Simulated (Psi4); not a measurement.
# SVWN5/def2-TZVPP (core potential) run of InF (SMILES [F][In])

What is the vertical singlet–triplet gap of InF at SVWN5/def2-TZVPP (core potential)? 

The results are computed with Psi4 1.11.

1 further run of the same task is left out (it didn't finish).

### Step 1. The molecule

InF: 2 atoms, total charge 0, spin state singlet. As SMILES, `[F][In]`. The shape is that of a PBE0-D4/def2-TZVP optimisation.

Bond lengths: F1–In2 1.994 Å.

### Step 2. Energy and forces at SVWN5/def2-TZVPP (core potential)

calc.inp reads:

```
memory 2.2 GB

molecule {
  0 1
  F      0.000000     0.000000     0.015910
  In     0.000000     0.000000     2.009580
  units angstrom
  symmetry c1
  no_reorient
  no_com
}

set basis def2-TZVPP
set reference rks
set puream true
set e_convergence 1e-09
set d_convergence 1e-08
set scf_type pk
set dft_radial_points 99
set dft_spherical_points 590

e_tot, wfn = gradient("scf", dft_functional={"name": "SVWN5", "x_functionals": {"LDA_X": {}}, "c_functionals": {"LDA_C_VWN": {}}}, return_wfn=True)
```

Command:

```
$ psi4 -n 1 calc.inp calc.out
```

calc.out:

```text
[...]
    !!!  WARNING: ECP capability is in beta. Please check occupations closely.  !!!
[...]
  Running in c1 symmetry.
[...]
  Nuclear repulsion =   50.166021867525714
[...]
  Multiplicity = 1
[...]
  Nalpha       = 15
  Nbeta        = 15
[...]
    Number of basis functions: 81
[...]
   @RKS iter   1:  -288.94234186320040   -8.69564e-01   9.32379e-03 DIIS/ADIIS
[...]
   @RKS iter  12:  -289.14600690904143   -4.49063e-12   6.57787e-10 DIIS
[...]
    Orbital Energies [Eh]
    ---------------------
    Doubly Occupied:
       1A    -24.005921     2A     -4.468309     3A     -2.913671
       4A     -2.913671     5A     -2.904606     6A     -0.967546
       7A     -0.688529     8A     -0.688529     9A     -0.681762
      10A     -0.681762    11A     -0.676594    12A     -0.361942
      13A     -0.290236    14A     -0.290236    15A     -0.247753
[...]
  @RKS Final Energy:  -289.14600690904143
   => Energetics <=
    Nuclear Repulsion Energy =             50.1660218675257141
    One-Electron Energy =                -575.1598695708177047
    Two-Electron Energy =                 262.0274425528937172
    DFT Exchange-Correlation Energy =     -26.1796017586431908
    Empirical Dispersion Energy =           0.0000000000000000
    VV10 Nonlocal Energy =                  0.0000000000000000
    Total Energy =                       -289.1460069090414322
[...]
 Multipole Moments:
 ------------------------------------------------------------------------------------
     Multipole            Electronic (a.u.)      Nuclear  (a.u.)        Total (a.u.)
 ------------------------------------------------------------------------------------
 L = 1.  Multiply by 2.5417464519 to convert [e a0] to [Debye]
 Dipole X            :         -0.0000000            0.0000000           -0.0000000
 Dipole Y            :         -0.0000000            0.0000000           -0.0000000
 Dipole Z            :        -78.7988071           80.0192623            1.2204552
 Magnitude           :                                                    1.2204552
[...]
  -Total Gradient:
     Atom            X                  Y                   Z
    ------   -----------------  -----------------  -----------------
       1        0.000000000011     0.000000000001    -0.003928558180
       2       -0.000000000011    -0.000000000001     0.003932152986
[...]
```

Wall time 19 s (1 thread of Intel Xeon at 2.50GHz (Skylake/Cascade Lake), shared host); peak memory 0.35 GiB.

### Step 3. The triplet, same level

run.py reads:

```python
import psi4

psi4.set_memory(2200000000)
psi4.set_num_threads(1)
psi4.core.set_output_file('output.dat', False)

m = psi4.geometry("""
0 3
F      0.000000     0.000000     0.015910
In     0.000000     0.000000     2.009580
symmetry c1
""")

options = {'basis': 'def2-TZVPP', 'reference': 'uks', 'puream': True, 'e_convergence': 1e-09, 'd_convergence': 1e-06, 'scf_type': 'pk', 'dft_radial_points': 99, 'dft_spherical_points': 590, 'maxiter': 150, 'level_shift': 0.3, 'level_shift_cutoff': 1e-09}
psi4.set_options(options)

E = psi4.gradient("scf", dft_functional={"name": "SVWN5", "x_functionals": {"LDA_X": {}}, "c_functionals": {"LDA_C_VWN": {}}}, molecule=m)
print('gradient / Eh bohr^-1')
print(E.np.round(6))
for k, v in sorted(psi4.core.scalar_variables().items()):
    print(f'{k:45s} {v:18.10f}')
```

Command:

```
$ python run.py
```

output.dat:

```text
[...]
    !!!  WARNING: ECP capability is in beta. Please check occupations closely.  !!!
[...]
  Running in c1 symmetry.
[...]
  Nuclear repulsion =   50.166021867525714
[...]
  Multiplicity = 3
[...]
  Nalpha       = 16
  Nbeta        = 14
[...]
    Number of basis functions: 81
[...]
   @UKS iter   1:  -288.84727056630783   -7.65176e-01   7.76751e-03 DIIS/ADIIS/SHIFT
[...]
   @UKS iter  19:  -288.99559741688262   -8.51685e-10   2.21645e-07 DIIS/SHIFT
[...]
   @S^2 Observed:                2.001496896E+00
[...]
    Orbital Energies [Eh]
    ---------------------
    Alpha Occupied:
       1A    -24.075909     2A     -4.509906     3A     -2.958288
       4A     -2.951617     5A     -2.947501     6A     -1.030463
       7A     -0.731232     8A     -0.730935     9A     -0.726386
      10A     -0.722526    11A     -0.720808    12A     -0.419339
      13A     -0.343213    14A     -0.340768    15A     -0.306300
      16A     -0.120951
    Alpha Virtual:
      17A      0.177814    18A      0.244501    19A      0.352181
      20A      0.357040    21A      0.367615    22A      0.404616
      23A      0.412892    24A      0.417905    25A      0.439768
[...]
  @UKS Final Energy:  -288.99559741688262
   => Energetics <=
    Nuclear Repulsion Energy =             50.1660218675257141
    One-Electron Energy =                -573.7523705071679387
    Two-Electron Energy =                 260.7129336681537666
    DFT Exchange-Correlation Energy =     -26.1221824453941913
    Empirical Dispersion Energy =           0.0000000000000000
    VV10 Nonlocal Energy =                  0.0000000000000000
    Total Energy =                       -288.9955974168826174
[...]
 Multipole Moments:
 ------------------------------------------------------------------------------------
     Multipole            Electronic (a.u.)      Nuclear  (a.u.)        Total (a.u.)
 ------------------------------------------------------------------------------------
 L = 1.  Multiply by 2.5417464519 to convert [e a0] to [Debye]
 Dipole X            :         -0.0000464            0.0000000           -0.0000464
 Dipole Y            :          0.0000124            0.0000000            0.0000124
 Dipole Z            :         18.8660077          -17.8711737            0.9948340
 Magnitude           :                                                    0.9948340
[...]
  -Total Gradient:
     Atom            X                  Y                   Z
    ------   -----------------  -----------------  -----------------
       1        0.000003024522    -0.000000787192    -0.012425366253
       2       -0.000003024608     0.000000787178     0.012427825500
[...]
```

On the terminal:

```text
gradient / Eh bohr^-1
[[ 3.0000e-06 -1.0000e-06 -1.2425e-02]
 [-3.0000e-06  1.0000e-06  1.2428e-02]]
CURRENT ENERGY                                   -288.9955974169
CURRENT REFERENCE ENERGY                         -288.9955974169
DD SOLVATION ENERGY                                 0.0000000000
DFT FUNCTIONAL TOTAL ENERGY                      -288.9955974169
DFT TOTAL ENERGY                                 -288.9955974169
DFT VV10 ENERGY                                     0.0000000000
DFT XC ENERGY                                     -26.1221824454
GRID ELECTRONS ALPHA                               16.0000007018
GRID ELECTRONS BETA                                14.0000007028
GRID ELECTRONS TOTAL                               30.0000014046
NUCLEAR REPULSION ENERGY                           50.1660218675
ONE-ELECTRON ENERGY                              -573.7523705072
PCM POLARIZATION ENERGY                             0.0000000000
PE ENERGY                                           0.0000000000
SCF ITERATION ENERGY                             -288.9955974169
SCF ITERATIONS                                     19.0000000000
SCF TOTAL ENERGY                                 -288.9955974169
TWO-ELECTRON ENERGY                               260.7129336682
XC GRID RADIAL POINTS                              99.0000000000
XC GRID SPHERICAL POINTS                          590.0000000000
XC GRID TOTAL POINTS                           111878.0000000000
```

It took 27 s on 1 thread of Intel Xeon at 2.50GHz (Skylake/Cascade Lake), shared host; peak memory 0.36 GiB.

### Step 4. Summary of results

At SVWN5/def2-TZVPP (core potential):

| quantity | value |
| --- | --- |
| singlet: total energy | -289.14601 Eh |
| singlet: dipole moment | 3.10 D |
| singlet: HOMO energy | -6.74 eV |
| singlet: LUMO energy | -2.43 eV |
| singlet: HOMO–LUMO gap | 4.31 eV |
| singlet: largest force on an atom | 0.202 eV/Å |
| triplet: total energy | -288.99560 Eh |
| triplet: dipole moment | 2.53 D |
| triplet: HOMO energy (highest over α and β) | -3.29 eV |
| triplet: ⟨S²⟩ | 2.001 |
| triplet: largest force on an atom | 0.639 eV/Å |
| vertical energy of the triplet above the singlet | 4.093 eV |

What this shows: At this shape the triplet lies 4.09 eV (94 kcal/mol) above the singlet.
